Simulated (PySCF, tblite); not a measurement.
# C2H5BrGeNO radical: geometry, infrared bands and EPR parameters

Wanted: the infrared bands and EPR parameters of C2H5BrGeNO radical (`[CH2]C(=O)[NH][GeH2][Br]`), by calculation.

The runs use tblite 0.8.0 and PySCF 2.14.0, with density-fitted response routines of our own; the level of theory stands in each step. All values are computed, except where a source is named. Atoms count from 0, in the outputs and in this text.

### 1 The starting structure

11 atoms, charge 0, multiplicity 2; geometry from: force field or distance geometry start.

Bonds of the start (Å): C0–C1 1.52, C1–O2 1.26, C1–N3 1.42, N3–Ge4 1.85, Ge4–Br5 2.34, C0–H6 1.11, C0–H7 1.12, N3–H8 1.05, Ge4–H9 1.54, Ge4–H10 1.56.

### 2 Geometry optimisation with GFN2-xTB

Job settings and geometry (Å):

```
{"job": {"kind": "relax", "xc": "GFN2-xTB", "basis": "xTB"}, "charge": 0, "multiplicity": 2}
C      2.367400    -0.398900     0.001000
C      0.898500    -0.695400    -0.243000
O      0.546100    -1.805900    -0.709700
N     -0.009100     0.337900     0.111600
Ge    -1.832500     0.103000    -0.103300
Br    -2.925700     2.044600     0.599500
H      2.427700    -0.059600     1.055300
H      2.703600     0.451600    -0.643600
H      0.349400     1.238700     0.521900
H     -2.264300    -0.224000    -1.542600
H     -2.255600    -0.989300     0.926900
```

Command:

```sh
OMP_NUM_THREADS=1 python probes_run.py task.json out
```

This one command runs all jobs of the session in turn.

Log:

```text
step      E/eV     max force
  0    -538.31697    3.785
  1    -538.60979    3.526
  2    -538.82434    0.902
  3    -538.91069    0.875
  4    -538.98602    1.035
  5    -539.02899    0.583
  6    -539.04183    0.278
  7    -539.05882    0.461
  8    -539.07600    0.616
  9    -539.09388    0.539
 10    -539.10970    0.362
 11    -539.12353    0.349
 12    -539.13852    0.386
 13    -539.15684    0.489
 14    -539.17326    0.344
 15    -539.18606    0.292
 16    -539.19729    0.269
 17    -539.20724    0.370
 18    -539.21684    0.318
 19    -539.22717    0.307
 20    -539.24133    0.373
 21    -539.26741    0.518
 22    -539.30422    0.847
 23    -539.34161    1.207
 24    -539.38676    0.907
 25    -539.34300    1.796
 26    -539.45438    0.352
 27    -539.46746    0.559
 28    -539.49234    0.346
 29    -539.51873    0.380
 30    -539.54241    0.331
 31    -539.56856    0.366
 32    -539.58335    0.280
 33    -539.59142    0.431
 34    -539.59995    0.371
 35    -539.61291    0.281
 36    -539.62188    0.295
 37    -539.63046    0.291
 38    -539.63676    0.209
 39    -539.64224    0.249
 40    -539.64508    0.205
 41    -539.64881    0.290
 42    -539.65244    0.270
 43    -539.65964    0.327
 44    -539.66801    0.374
 45    -539.67411    0.326
 46    -539.67904    0.189
 47    -539.68110    0.144
 48    -539.68206    0.087
 49    -539.68287    0.075
 50    -539.68384    0.085
 51    -539.68464    0.108
 52    -539.68602    0.107
 53    -539.68729    0.127
 54    -539.68840    0.119
 55    -539.68925    0.091
 56    -539.68997    0.081
 57    -539.69041    0.047
 58    -539.69059    0.029
 59    -539.69066    0.022
 60    -539.69071    0.020
 61    -539.69078    0.026
 62    -539.69089    0.035
 63    -539.69106    0.053
 64    -539.69128    0.061
 65    -539.69148    0.043
 66    -539.69157    0.018
 67    -539.69160    0.015
 68    -539.69162    0.016
 69    -539.69165    0.018
 70    -539.69169    0.018
 71    -539.69173    0.013
 72    -539.69175    0.006
```

Relaxation path: (not every step is listed)

| step | energy from step 0 (eV) | largest force (eV/Å) |
| --- | --- | --- |
| 0 | 0.0000 | 3.7847 |
| 1 | -0.2928 | 3.5265 |
| 2 | -0.5074 | 0.9016 |
| 3 | -0.5937 | 0.8747 |
| 4 | -0.6691 | 1.0354 |
| 5 | -0.7120 | 0.5832 |
| 6 | -0.7249 | 0.2778 |
| 7 | -0.7418 | 0.4610 |
| 8 | -0.7590 | 0.6163 |
| 13 | -0.8399 | 0.4891 |
| 18 | -0.8999 | 0.3179 |
| 23 | -1.0246 | 1.2072 |
| 28 | -1.1754 | 0.3456 |
| 33 | -1.2745 | 0.4307 |
| 38 | -1.3198 | 0.2090 |
| 43 | -1.3427 | 0.3271 |
| 48 | -1.3651 | 0.0872 |
| 53 | -1.3703 | 0.1271 |
| 58 | -1.3736 | 0.0292 |
| 63 | -1.3741 | 0.0533 |
| 67 | -1.3746 | 0.0148 |
| 68 | -1.3746 | 0.0163 |
| 69 | -1.3747 | 0.0184 |
| 70 | -1.3747 | 0.0184 |
| 71 | -1.3748 | 0.0128 |
| 72 | -1.3748 | 0.0063 |

Close pairs (by a distance rule), those that changed most:

| bond | before (Å) | after (Å) | change (Å) |
| --- | --- | --- | --- |
| C0–C1 | 1.518 | 1.412 | -0.107 |
| Ge4–H10 | 1.560 | 1.499 | -0.061 |
| C1–N3 | 1.420 | 1.360 | -0.061 |
| Ge4–Br5 | 2.336 | 2.288 | -0.048 |
| C0–H7 | 1.119 | 1.074 | -0.045 |
| N3–H8 | 1.053 | 1.009 | -0.044 |
| Ge4–H9 | 1.538 | 1.499 | -0.039 |
| C0–H6 | 1.109 | 1.075 | -0.035 |

The next job starts from the end point, and lists it.

### 3 Harmonic vibrations with GFN2-xTB

Job settings and geometry (Å):

```
{"job": {"kind": "ir", "xc": "GFN2-xTB", "basis": "xTB"}, "charge": 0, "multiplicity": 2}
C      2.188369    -0.234194     0.006192
C      0.793596    -0.378052    -0.156071
O      0.241282    -1.338407    -0.725294
N     -0.061332     0.566153     0.319391
Ge    -1.762057    -0.036124    -0.137026
Br    -3.009494     1.677130     0.725363
H      2.607759     0.619112     0.507060
H      2.842506    -0.992909    -0.381365
H      0.269966     1.389840     0.799268
H     -1.970156    -0.005986    -1.621531
H     -2.135016    -1.263892     0.638049
```

Log:

```text
mode    cm-1     km/mol
  1      84.7      9.16
  2      91.2     10.58
  3     128.2     16.36
  4     150.4     41.12
  5     275.3     14.45
  6     328.5     14.48
  7     356.5      0.60
  8     438.2    131.46
  9     469.0     21.59
 10     493.6      5.23
 11     548.7      3.88
 12     639.8    238.30
 13     654.7      0.44
 14     710.4     82.25
 15     728.7     57.73
 16     746.2    110.72
 17     931.0      3.82
 18    1034.6     21.67
 19    1122.8     42.06
 20    1327.4     79.84
 21    1386.7     42.90
 22    1513.7    209.78
 23    1943.1     71.22
 24    1997.1    312.87
 25    3118.1      4.03
 26    3176.0      3.97
 27    3425.2      4.55
```

The strongest bands and the atoms that carry them (share of the mass-weighted mode):

| cm⁻¹ | km/mol | atoms |
| --- | --- | --- |
| 438 | 131.5 | H10 33 %, H9 33 %, H8 14 %, N3 11 % |
| 640 | 238.3 | H10 41 %, H9 37 % |
| 710 | 82.2 | N3 26 %, H9 18 %, H10 17 %, O2 15 % |
| 746 | 110.7 | H9 41 %, H10 41 %, N3 11 % |
| 1327 | 79.8 | C1 37 %, H7 22 %, N3 18 %, H6 15 % |
| 1514 | 209.8 | C1 64 %, O2 31 % |
| 1943 | 71.2 | H9 51 %, H10 48 % |
| 1997 | 312.9 | H10 50 %, H9 48 % |

### 4 EPR parameters: B3LYP/def2-TZVP-core+pcH-1

Settings changed since step 3:

```diff
@@ -1,2 +1,2 @@
-{"job": {"kind": "ir", "xc": "GFN2-xTB", "basis": "xTB"}, "charge": 0, "multiplicity": 2}
+{"job": {"kind": "epr", "basis": "pcH-1"}, "charge": 0, "multiplicity": 2}
 C      2.188369    -0.234194     0.006192
```

With the program's defaults for keys left out, this is: UKS B3LYP, def2-TZVP-core on Br Ge, pcH-1 on C H N O, non-relativistic, mean-field spin-orbit, GIAO.

Log:

```text
UKS, coarse grid
  cycle   1  E = -4860.25013150  |g| = 2.13e+00
  cycle   2  E = -4859.22899109  |g| = 1.88e+00
  cycle   3  E = -4859.84543143  |g| = 1.35e+00
  cycle   4  E = -4860.46566896  |g| = 3.04e-01
  cycle   5  E = -4860.46594067  |g| = 2.53e-01
  cycle   6  E = -4860.49204461  |g| = 4.29e-02
  cycle   7  E = -4860.49268039  |g| = 1.83e-02
  cycle   8  E = -4860.49280735  |g| = 4.89e-03
  cycle   9  E = -4860.49282144  |g| = 2.60e-03
  cycle  10  E = -4860.49282713  |g| = 1.41e-03
  cycle  11  E = -4860.49283018  |g| = 5.98e-04
UKS, final grid
  cycle   1  E = -4860.49284834  |g| = 1.06e-03
  cycle   2  E = -4860.49284600  |g| = 2.75e-03
  cycle   3  E = -4860.49284885  |g| = 1.02e-04
  cycle   4  E = -4860.49284887  |g| = 7.24e-05
  cycle   5  E = -4860.49284887  |g| = 3.85e-05
  cycle   6  E = -4860.49284887  |g| = 1.07e-05
E = -4860.49284887 Eh   <S^2> = 0.7555 (exact 0.7500)
g shifts (ppm)      1          2          3
  rmc          -166       -166       -166
  gc             -4         38         36
  oz_so        -177       1068       2603
  total        -347        940       2473
hyperfine (MHz)  atom isotope    a_iso     a_fc   dipolar eigenvalues
    0   13C      73.24      73.40    -72.64    -72.09    144.73
    1   13C     -38.26     -38.30     -7.81      1.14      6.68
    2   17O      -9.64      -9.40    -43.30     21.08     22.22
    3   14N       2.35       2.33     -4.00     -3.34      7.34
    4  73Ge       3.28       3.32     -0.09     -0.01      0.10
    5  79Br      -0.76      -0.74     -0.22      0.05      0.17
    6    1H     -56.92     -56.91    -34.41     -1.88     36.28
    7    1H     -57.77     -57.76    -33.89     -1.99     35.88
    8    1H      -5.53      -5.55     -4.03     -1.57      5.60
    9    1H      12.93      12.93     -1.20     -0.98      2.18
   10    1H      12.56      12.56     -1.19     -0.98      2.17
```

It took 4.3 min on 1 thread of Arm Neoverse V2, shared host; peak memory 1.2 GiB.

Principal g values 2.00197, 2.00326, 2.00479; g(iso) = 2.00334, against 2.00232 for a free electron.

Hyperfine couplings; where a row names several nuclei, a(iso) is their mean (it holds for fast rotation or exchange) and the dipolar term the largest among them:

| nuclei | isotope | a(iso) (MHz) | a(iso) (G, at g = 2.0023) | largest dipolar term (MHz) |
| --- | --- | --- | --- | --- |
| C0 | 13C | 73.2 | 26.1 | 144.7 |
| H6, H7 | 1H | -57.3 | -20.5 | 36.3 |
| C1 | 13C | -38.3 | -13.7 | -7.8 |
| H9, H10 | 1H | 12.7 | 4.5 | 2.2 |
| O2 | 17O | -9.6 | -3.4 | -43.3 |
| H8 | 1H | -5.5 | -2.0 | 5.6 |
| Ge4 | 73Ge | 3.3 | 1.2 | 0.1 |
| N3 | 14N | 2.3 | 0.8 | 7.3 |
| Br5 | 79Br | -0.8 | -0.3 | -0.2 |

Mulliken spin populations:

| atom | value (e) |
| --- | --- |
| C0 | 0.95 |
| C1 | -0.09 |
| O2 | 0.14 |
| N3 | 0.07 |
| Ge4 | 0.00 |
| Br5 | 0.00 |
| H6 | -0.04 |
| H7 | -0.04 |
| H8 | 0.00 |
| H9 | 0.01 |
| H10 | 0.01 |

In first order the couplings over 0.8 MHz of 1H, 14N give 54 distinct lines over 53.7 G, if the averaged nuclei exchange fast.

The fields below are evaluated on a grid from the run's orbitals.

ELF in a plane through or near 9 of the atoms.

Values, 10 rows by 14 columns:
```
0.00 0.00 0.00 0.00 0.00 0.00 0.00 0.00 0.00 0.00 0.00 0.00 0.00 0.00
0.00 0.00 0.00 0.00 0.00 0.00 0.00 0.00 0.00 0.14 0.35 0.22 0.03 0.00
0.00 0.00 0.00 0.09 0.29 0.00 0.77 0.83 0.01 0.62 0.84 0.74 0.39 0.03
0.00 0.00 0.02 0.97 0.99 0.06 0.92 0.99 0.09 0.58 0.37 0.38 0.77 0.17
0.00 0.00 0.02 0.70 0.97 0.30 0.59 0.76 0.72 0.34 0.62 0.63 0.78 0.17
0.00 0.00 0.45 0.97 0.34 0.92 0.30 0.28 0.16 0.52 0.24 0.26 0.23 0.01
0.00 0.00 0.64 0.99 0.66 0.22 0.48 0.83 0.15 0.19 0.26 0.02 0.00 0.00
0.00 0.00 0.01 0.27 0.01 0.70 0.89 0.81 0.06 0.10 0.06 0.00 0.00 0.00
0.00 0.00 0.00 0.00 0.00 0.16 0.26 0.10 0.00 0.00 0.00 0.00 0.00 0.00
0.00 0.00 0.00 0.00 0.00 0.00 0.00 0.00 0.00 0.00 0.00 0.00 0.00 0.00
```
The map spans 11.6 Å across and 8.5 Å up, centred on the molecule. Atoms in the plane (x, y in Å): C0 (-2.2, 0.1), C1 (-0.8, -0.3), O2 (-0.4, -1.5), N3 (0.1, 0.6), Ge4 (1.7, -0.3), Br5 (3.2, 1.4), H6 (-2.5, 1.1), H7 (-3.0, -0.7), H8 (-0.1, 1.6).

log10 of the density (e/Å³) in the same plane.

Ten even steps from ' ' (-4.0) to '@' (2.6):
```
                                      ........          
                                  ....::::::::....      
                          ........::::--------::::..    
              ..........::::::::::::--========----::..  
          ..::::::::::::------------====++++++==----::..
        ..::------------==++++==----==++******++==--::..
        ::--==++++==--==++****++====++++##@@##++==--::..
      ..::--==****++====++******++==++++##%%##++++--::..
      ..::--++****++++++****%%**++++++++******++==--::..
      ..::==++**##**************++****++++++++====--::..
      ::--==++********####**++++**%%@@**++====----::....
      ::--==****++++++******++++++####**====--::::..    
      ..--==++++====++**####**++++++++++==--::::..      
      ..::----==--==++**####**++========----::..        
        ..::::::::--==++****++==----------::....        
          ......::--====++====----::::::::....          
                  ::::--------::::..........            
                    ..::::::::..                        
                                                        
                                                        
```
The map spans 11.6 Å across and 8.5 Å up, centred on the molecule. Atoms in the plane (x, y in Å): C0 (-2.2, 0.1), C1 (-0.8, -0.3), O2 (-0.4, -1.5), N3 (0.1, 0.6), Ge4 (1.7, -0.3), Br5 (3.2, 1.4), H6 (-2.5, 1.1), H7 (-3.0, -0.7), H8 (-0.1, 1.6).

On the surface of density 0.002 e/bohr³ the electrostatic potential runs from -1.58 V near O2 to 2.23 V near H8.

The spin density lies nearest to C0 57 %; O2 12 %; H6, H7 about 8 % each; C1 6 % (both signs).

### 5 Outcome

```
                                 quantity                  value
strongest single infrared mode (GFN2-xTB)  1997 cm⁻¹, 313 km/mol
             zero-point energy (GFN2-xTB)          39.8 kcal/mol
                           g(iso) (B3LYP)                2.00334
                                     ⟨S²⟩     0.755 (exact 0.75)
       largest a(iso) (averaged by class)    13C on C0, 73.2 MHz
    surface potential, least and greatest     -1.58 V and 2.23 V
```

Over 72 steps the energy fell by 1.375 eV; of the close pairs, C0–C1 changed most, 1.518 to 1.412 Å. All 27 modes are real, so the xTB geometry is a minimum. The strongest single mode, at 1997 cm⁻¹, moves mainly H10 and H9. Unscaled tight-binding wavenumbers are off by several per cent, some by more. Its intensities can rank the bands wrongly. Most of the unpaired spin sits on C0 (0.95 e). The isotropic g lies 1.0 ppt above the free-electron value. The hyperfine terms hold no scalar relativity, which the heavier nuclei need.
